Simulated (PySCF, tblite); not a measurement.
**C₂H₁₀BNSi₂: geometry, infrared bands and NMR shifts**

Aim: predict the infrared bands and NMR shifts of C₂H₁₀BNSi₂ (`BN[SiH2][SiH2]C=C`).

Programs: tblite 0.8.0 and PySCF 2.14.0, with density-fitted response routines of our own. Each step states its level of theory. These are calculated values for one molecule in the gas phase, unless marked as measured. Atoms count from 0, in the outputs and in this text.

## Step 1: Starting geometry

16 atoms, charge 0, multiplicity 1; geometry from: force field or distance geometry start.

Bonds of the start (Å): B0–N1 1.53, N1–Si2 1.78, Si2–Si3 2.23, Si3–C4 1.85, C4–C5 1.34, B0–H6 1.18, B0–H7 1.19, N1–H8 1.05, Si2–H9 1.47, Si2–H10 1.48, Si3–H11 1.50, Si3–H12 1.46, C4–H13 1.07, C5–H14 1.07, C5–H15 1.10.

## Step 2: Geometry optimisation with GFN2-xTB

Job settings and geometry (Å):

```
{"job": {"kind": "relax", "xc": "GFN2-xTB", "basis": "xTB"}, "charge": 0, "multiplicity": 1}
B      2.862500    -0.603700     0.417200
N      2.304000     0.454800    -0.543200
Si     0.576200     0.784800    -0.277100
Si    -0.594200    -1.036400     0.245300
C     -2.290100    -0.465500     0.697900
C     -2.850400     0.619100     0.156900
H      3.828300    -1.166400     0.041800
H      2.837900    -0.344400     1.577900
H      2.807600     1.343900    -0.291000
H     -0.032200     1.359700    -1.487600
H      0.371900     1.737800     0.834700
H      0.007800    -1.792700     1.387100
H     -0.759200    -1.967100    -0.863500
H     -2.827800    -1.055100     1.413500
H     -2.383600     1.266900    -0.560200
H     -3.866300     0.873300     0.506500
```

Command:

```console
$ OMP_NUM_THREADS=1 python probes_run.py task.json out
```

The driver reads the jobs from task.json and runs them one after another.

Output:

```text
step      E/eV     max force
  0    -460.71393    2.592
  1    -460.93688    1.941
  2    -461.10895    1.346
  3    -461.18608    0.986
  4    -461.26514    0.511
  5    -461.30071    0.533
  6    -461.33418    0.619
  7    -461.39776    0.799
  8    -461.47616    1.038
  9    -461.56721    1.136
 10    -461.68132    0.964
 11    -461.78022    1.229
 12    -461.79841    1.934
 13    -461.87021    1.631
 14    -461.93045    0.623
 15    -461.96284    0.417
 16    -462.02500    0.418
 17    -462.05148    0.558
 18    -462.08852    0.719
 19    -462.11728    0.910
 20    -462.14983    0.518
 21    -462.17800    0.520
 22    -462.19388    0.360
 23    -462.20706    0.413
 24    -462.22389    0.508
 25    -462.23941    0.514
 26    -462.25456    0.426
 27    -462.26573    0.276
 28    -462.27664    0.255
 29    -462.28797    0.316
 30    -462.29795    0.307
 31    -462.30447    0.187
 32    -462.30817    0.163
 33    -462.31145    0.176
 34    -462.31557    0.184
 35    -462.31998    0.129
 36    -462.32182    0.115
 37    -462.32321    0.109
 38    -462.32480    0.112
 39    -462.32685    0.099
 40    -462.32833    0.076
 41    -462.32928    0.077
 42    -462.33003    0.067
 43    -462.33074    0.076
 44    -462.33140    0.068
 45    -462.33203    0.077
 46    -462.33265    0.090
 47    -462.33333    0.081
 48    -462.33396    0.070
 49    -462.33440    0.052
 50    -462.33471    0.053
 51    -462.33502    0.049
 52    -462.33544    0.074
 53    -462.33593    0.077
 54    -462.33636    0.058
 55    -462.33665    0.040
 56    -462.33689    0.041
 57    -462.33714    0.048
 58    -462.33743    0.049
 59    -462.33772    0.055
 60    -462.33793    0.047
 61    -462.33808    0.038
 62    -462.33821    0.032
 63    -462.33836    0.042
 64    -462.33853    0.040
 65    -462.33870    0.034
 66    -462.33886    0.030
 67    -462.33899    0.032
 68    -462.33912    0.025
 69    -462.33925    0.034
 70    -462.33939    0.031
 71    -462.33954    0.036
 72    -462.33971    0.044
 73    -462.33994    0.044
 74    -462.34020    0.056
 75    -462.34043    0.043
 76    -462.34061    0.028
 77    -462.34080    0.043
 78    -462.34112    0.073
 79    -462.34160    0.093
 80    -462.34219    0.085
 81    -462.34272    0.062
 82    -462.34315    0.057
 83    -462.34359    0.080
 84    -462.34417    0.102
 85    -462.34476    0.079
 86    -462.34490    0.106
 87    -462.34547    0.056
 88    -462.34575    0.046
 89    -462.34691    0.061
 90    -462.34757    0.066
 91    -462.34834    0.088
 92    -462.34890    0.080
 93    -462.34942    0.055
 94    -462.34986    0.056
 95    -462.35029    0.052
 96    -462.35066    0.042
 97    -462.35092    0.045
 98    -462.35130    0.051
 99    -462.35199    0.071
100    -462.35277    0.070
101    -462.35328    0.059
102    -462.35332    0.073
103    -462.35362    0.037
104    -462.35374    0.033
105    -462.35391    0.029
106    -462.35430    0.038
107    -462.35452    0.036
108    -462.35468    0.024
109    -462.35476    0.021
110    -462.35481    0.017
111    -462.35488    0.025
112    -462.35495    0.021
113    -462.35503    0.024
114    -462.35510    0.026
115    -462.35519    0.027
116    -462.35530    0.022
117    -462.35542    0.016
118    -462.35549    0.015
119    -462.35553    0.015
120    -462.35558    0.017
121    -462.35568    0.024
122    -462.35589    0.041
123    -462.35627    0.060
124    -462.35672    0.059
125    -462.35701    0.032
126    -462.35714    0.031
127    -462.35722    0.031
128    -462.35738    0.037
129    -462.35773    0.067
130    -462.35839    0.091
131    -462.35920    0.085
132    -462.35986    0.039
133    -462.35973    0.073
134    -462.36026    0.032
135    -462.36034    0.016
136    -462.36040    0.015
137    -462.36046    0.018
138    -462.36050    0.012
139    -462.36054    0.015
140    -462.36057    0.015
141    -462.36062    0.019
142    -462.36068    0.016
143    -462.36073    0.017
144    -462.36078    0.021
145    -462.36086    0.029
146    -462.36099    0.035
147    -462.36122    0.041
148    -462.36153    0.041
149    -462.36182    0.039
150    -462.36203    0.038
151    -462.36226    0.036
152    -462.36257    0.042
153    -462.36292    0.043
154    -462.36314    0.047
155    -462.36327    0.056
156    -462.36355    0.036
157    -462.36382    0.031
158    -462.36414    0.064
159    -462.36450    0.042
160    -462.36476    0.034
161    -462.36491    0.027
162    -462.36504    0.026
163    -462.36530    0.037
164    -462.36556    0.036
165    -462.36580    0.032
166    -462.36593    0.037
167    -462.36602    0.022
168    -462.36609    0.018
169    -462.36615    0.014
170    -462.36619    0.013
171    -462.36624    0.014
172    -462.36626    0.011
173    -462.36629    0.011
174    -462.36630    0.010
```

Hardware: 1 thread of Arm Neoverse N1, shared host.

Step by step: (not every step is listed)

```tsv
step	energy from step 0 (eV)	largest force (eV/Å)
0	0.0000	2.5923
1	-0.2229	1.9411
2	-0.3950	1.3462
3	-0.4721	0.9864
4	-0.5512	0.5110
5	-0.5868	0.5327
6	-0.6202	0.6195
7	-0.6838	0.7991
8	-0.7622	1.0376
24	-1.5100	0.5080
40	-1.6144	0.0762
56	-1.6230	0.0412
72	-1.6258	0.0440
88	-1.6318	0.0460
104	-1.6398	0.0328
120	-1.6416	0.0171
136	-1.6465	0.0154
152	-1.6486	0.0417
168	-1.6522	0.0182
169	-1.6522	0.0136
170	-1.6523	0.0127
171	-1.6523	0.0139
172	-1.6523	0.0114
173	-1.6524	0.0108
174	-1.6524	0.0099
```

Close pairs (by a distance rule), those that changed most:

```tsv
bond	before (Å)	after (Å)	change (Å)
B0–N1	1.535	1.390	-0.145
Si2–Si3	2.227	2.308	+0.081
Si3–C4	1.846	1.889	+0.044
N1–H8	1.052	1.010	-0.042
N1–Si2	1.779	1.752	-0.027
C5–H15	1.104	1.080	-0.024
Si3–H11	1.496	1.474	-0.022
B0–H7	1.190	1.173	-0.017
```

The next job starts from the end point, and lists it.

## Step 3: Harmonic vibrations with GFN2-xTB

Job settings and geometry (Å):

```
{"job": {"kind": "ir", "xc": "GFN2-xTB", "basis": "xTB"}, "charge": 0, "multiplicity": 1}
B      3.025246    -0.577463     0.182947
N      2.302745     0.524632    -0.258498
Si     0.603216     0.920264    -0.103175
Si    -0.583598    -0.921410     0.622574
C     -2.438044    -0.566308     0.553924
C     -2.981541     0.582741     0.185810
H      4.181101    -0.635704    -0.009340
H      2.451553    -1.434172     0.741728
H      2.835893     1.240069    -0.732415
H      0.248544     1.430068    -1.442829
H      0.558279     2.094918     0.791219
H     -0.303322    -1.308581     2.016803
H     -0.380617    -2.138058    -0.183531
H     -3.102651    -1.372369     0.841963
H     -2.375230     1.424471    -0.112680
H     -4.049172     0.745847     0.161574
```

Output:

```text
mode    cm-1     km/mol
  1      32.5      0.45
  2      47.7      2.37
  3      74.1      0.39
  4      95.2      2.22
  5     134.0      0.54
  6     292.3      0.68
  7     314.0      6.64
  8     335.7     16.93
  9     343.1     21.94
 10     412.6     25.49
 11     464.7      1.29
 12     490.6      7.84
 13     621.8     75.17
 14     630.4     26.84
 15     644.7    362.05
 16     695.3    301.54
 17     723.1    195.79
 18     744.4     74.91
 19     759.2     13.12
 20     798.1    414.22
 21     822.2     30.91
 22     857.8    114.69
 23     920.9     13.06
 24     932.0    116.81
 25    1007.2     11.06
 26    1031.6      9.73
 27    1160.0      5.48
 28    1240.9      8.38
 29    1272.8      3.97
 30    1378.9    317.13
 31    1424.7      2.19
 32    1669.8      8.22
 33    2113.2    276.10
 34    2141.5     96.74
 35    2159.9    632.02
 36    2174.3    257.41
 37    2597.8    146.66
 38    2621.8    244.38
 39    3026.2     36.13
 40    3066.1     40.62
 41    3085.6     68.16
 42    3425.2      1.97
```

Which atoms move in the most intense modes:

```tsv
cm⁻¹	km/mol	atoms
645	362.1	H11 38 %, H12 28 %
695	301.5	H9 30 %, H10 22 %, C4 14 %, Si3 12 %
798	414.2	H12 32 %, H11 32 %, H9 14 %, H10 13 %
1379	317.1	N1 43 %, B0 42 %
2113	276.1	H10 54 %, H9 38 %
2160	632.0	H11 54 %, H12 37 %
2174	257.4	H12 55 %, H11 37 %
2622	244.4	H7 53 %, H6 36 %, B0 11 %
```

## Step 4: NMR shieldings: PBE0/pcSseg-1

Same as in step 3 but for these lines:

```diff
@@ -1,2 +1,2 @@
-{"job": {"kind": "ir", "xc": "GFN2-xTB", "basis": "xTB"}, "charge": 0, "multiplicity": 1}
+{"job": {"kind": "nmr", "xc": "PBE0", "basis": "pcSseg-1"}, "charge": 0, "multiplicity": 1}
 B      3.025246    -0.577463     0.182947
```

Method: GIAO PBE0/pcSseg-1 NMR shielding, non-relativistic, gas phase.

Output:

```text
coarse grid: 13768 points
cycle   1  E = -740.2602601130  dE =  2.904e-01  |g| = 4.481e-01  |ddm| = 3.472e+00
cycle   2  E = -740.2406569163  dE =  1.960e-02  |g| = 5.466e-01  |ddm| = 7.839e-01
cycle   3  E = -740.3095575809  dE = -6.890e-02  |g| = 8.066e-02  |ddm| = 4.542e-01
cycle   4  E = -740.3109457520  dE = -1.388e-03  |g| = 2.575e-02  |ddm| = 7.442e-02
cycle   5  E = -740.3111098539  dE = -1.641e-04  |g| = 5.057e-03  |ddm| = 2.412e-02
cycle   6  E = -740.3111167395  dE = -6.886e-06  |g| = 1.733e-03  |ddm| = 7.104e-03
final grid: 122192 points
cycle   7  E = -740.3419691254  dE = -2.354e-05  |g| = 7.826e-03  |ddm| = 2.095e-02
cycle   8  E = -740.3419568920  dE =  1.223e-05  |g| = 1.069e-02  |ddm| = 1.408e-02
cycle   9  E = -740.3419837546  dE = -2.686e-05  |g| = 1.347e-03  |ddm| = 8.143e-03
cycle  10  E = -740.3419841991  dE = -4.445e-07  |g| = 2.422e-04  |ddm| = 1.203e-03
cycle  11  E = -740.3419842124  dE = -1.334e-08  |g| = 8.596e-05  |ddm| = 2.568e-04
cycle  12  E = -740.3419842140  dE = -1.613e-09  |g| = 2.969e-05  |ddm| = 7.492e-05
cycle  13  E = -740.3419842142  dE = -2.128e-10  |g| = 7.062e-06  |ddm| = 3.141e-05
converged SCF energy = -740.3419842142

GIAO shielding tensors (ppm)
atom      isotropic    diamagn.    paramagn.     s11        s22        s33       span
  0 B       57.525     197.019    -139.494     20.055     34.714    117.807     97.752
  1 N      143.616     322.338    -178.722     26.492    152.454    251.902    225.409
  2 Si     391.608     881.616    -490.008    331.644    381.114    462.067    130.422
  3 Si     425.956     882.459    -456.503    389.388    417.330    471.150     81.762
  4 C       45.946     261.607    -215.661    -71.585     31.029    178.394    249.979
  5 C       43.834     255.408    -211.574    -80.531     55.202    156.832    237.363
  6 H       26.648      29.055      -2.407     24.909     26.594     28.443      3.534
  7 H       26.924      31.830      -4.906     24.154     26.347     30.271      6.117
  8 H       27.075      28.978      -1.902     21.089     27.161     32.977     11.888
  9 H       26.406      31.242      -4.835     22.629     25.988     30.602      7.972
 10 H       26.362      30.485      -4.123     22.625     25.628     30.834      8.209
 11 H       27.074      30.233      -3.159     23.692     25.746     31.785      8.094
 12 H       27.187      30.655      -3.467     23.813     25.904     31.845      8.032
 13 H       25.097      29.005      -3.908     23.678     24.239     27.374      3.696
 14 H       25.910      33.504      -7.594     22.922     24.542     30.266      7.344
 15 H       25.427      27.591      -2.164     22.578     24.634     29.070      6.492
```

Run time: 36 s. Hardware: 1 thread of Arm Neoverse N1, shared host; peak memory 0.75 GiB.

Shifts follow as δ = σ(reference) − σ, with reference shieldings (ppm) from runs at the same level and on the same kind of geometry: 1H TMS 31.72, 13C TMS 186.9, 29Si TMS 349.2, 15N NH3 267.7, 11B BF3·OEt2 100.1. The references are single molecules in the gas phase, so shifts against H2O, NH3 or PH3 are not on the usual liquid scales. Atoms listed in one row are averaged.

```tsv
atoms	environment	σ (ppm)	δ (ppm)	δ scaled to CDCl3
C5	terminal =CH2 carbon	43.8	143.1	137.7
C4	alkene CH	45.9	141.0	135.7
H13	hydrogen on an alkene CH	25.10	6.62	6.35
H15	hydrogen on a terminal =CH2 carbon	25.43	6.29	6.04
H14	hydrogen on a terminal =CH2 carbon	25.91	5.81	5.58
H9, H10	hydrogen on a silicon bonded to N, Si	26.38	5.33	–
H6, H7	hydrogen on a boron bonded to N	26.79	4.93	–
H8	hydrogen on a nitrogen bonded to B, Si	27.08	4.64	–
H11, H12	hydrogen on a silicon bonded to C, Si	27.13	4.59	–
B0	boron bonded to N, 2 H	57.5	42.5	–
N1	nitrogen bonded to B, Si, H	143.6	124.1	–
Si2	silicon bonded to N, Si, 2 H	391.6	-42.5	–
Si3	silicon bonded to C, Si, 2 H	426.0	-76.8	–
```

The scaled column applies a straight-line fit of computed shieldings to shifts measured in CDCl3 (root-mean-square error 0.16 ppm for H, 1.9 ppm for C).

The run also stored atomic charges by several schemes (e):

```tsv
atoms	Mulliken	IAO	Hirshfeld	ESP fit
B0	0.13	-0.02	0.10	0.26
N1	-0.64	-0.62	-0.25	-0.60
Si2	0.43	0.59	0.30	0.48
Si3	0.36	0.45	0.25	0.27
C4	-0.47	-0.40	-0.14	-0.32
C5	-0.17	-0.28	-0.09	-0.32
```

Mayer bond orders: B0–N1 1.36, N1–Si2 0.90, Si2–Si3 0.93, Si3–C4 0.90, C4–C5 1.99.

## Step 5: What came out

```
                                   quantity                                         value
  strongest single infrared mode (GFN2-xTB)                         2160 cm⁻¹, 632 km/mol
               zero-point energy (GFN2-xTB)                                 69.7 kcal/mol
     13C shifts against TMS (PBE0/pcSseg-1)                              143.1, 141.0 ppm
      1H shifts against TMS (PBE0/pcSseg-1)  6.62, 6.29, 5.81, 5.33, 4.93, 4.64, 4.59 ppm
11B shifts against BF3·OEt2 (PBE0/pcSseg-1)                                      42.5 ppm
     15N shifts against NH3 (PBE0/pcSseg-1)                                     124.1 ppm
    29Si shifts against TMS (PBE0/pcSseg-1)                              -42.5, -76.8 ppm
```

**Reading.** The optimisation took 174 steps and gained 1.652 eV; among the bonded pairs, B0–N1 changed most, from 1.535 to 1.390 Å. All 42 modes are real, so the xTB geometry is a minimum. The strongest single mode, at 2160 cm⁻¹, moves mainly H11 and H12. Unscaled tight-binding wavenumbers are off by several per cent, some by more. Its intensities can rank the bands wrongly. C5 (terminal =CH2 carbon) lies farthest downfield among carbon, at 143.1 ppm; as expected for a trigonal carbon in a double bond. H13 (hydrogen on an alkene CH) lies farthest downfield among hydrogen, at 6.62 ppm; olefinic region.
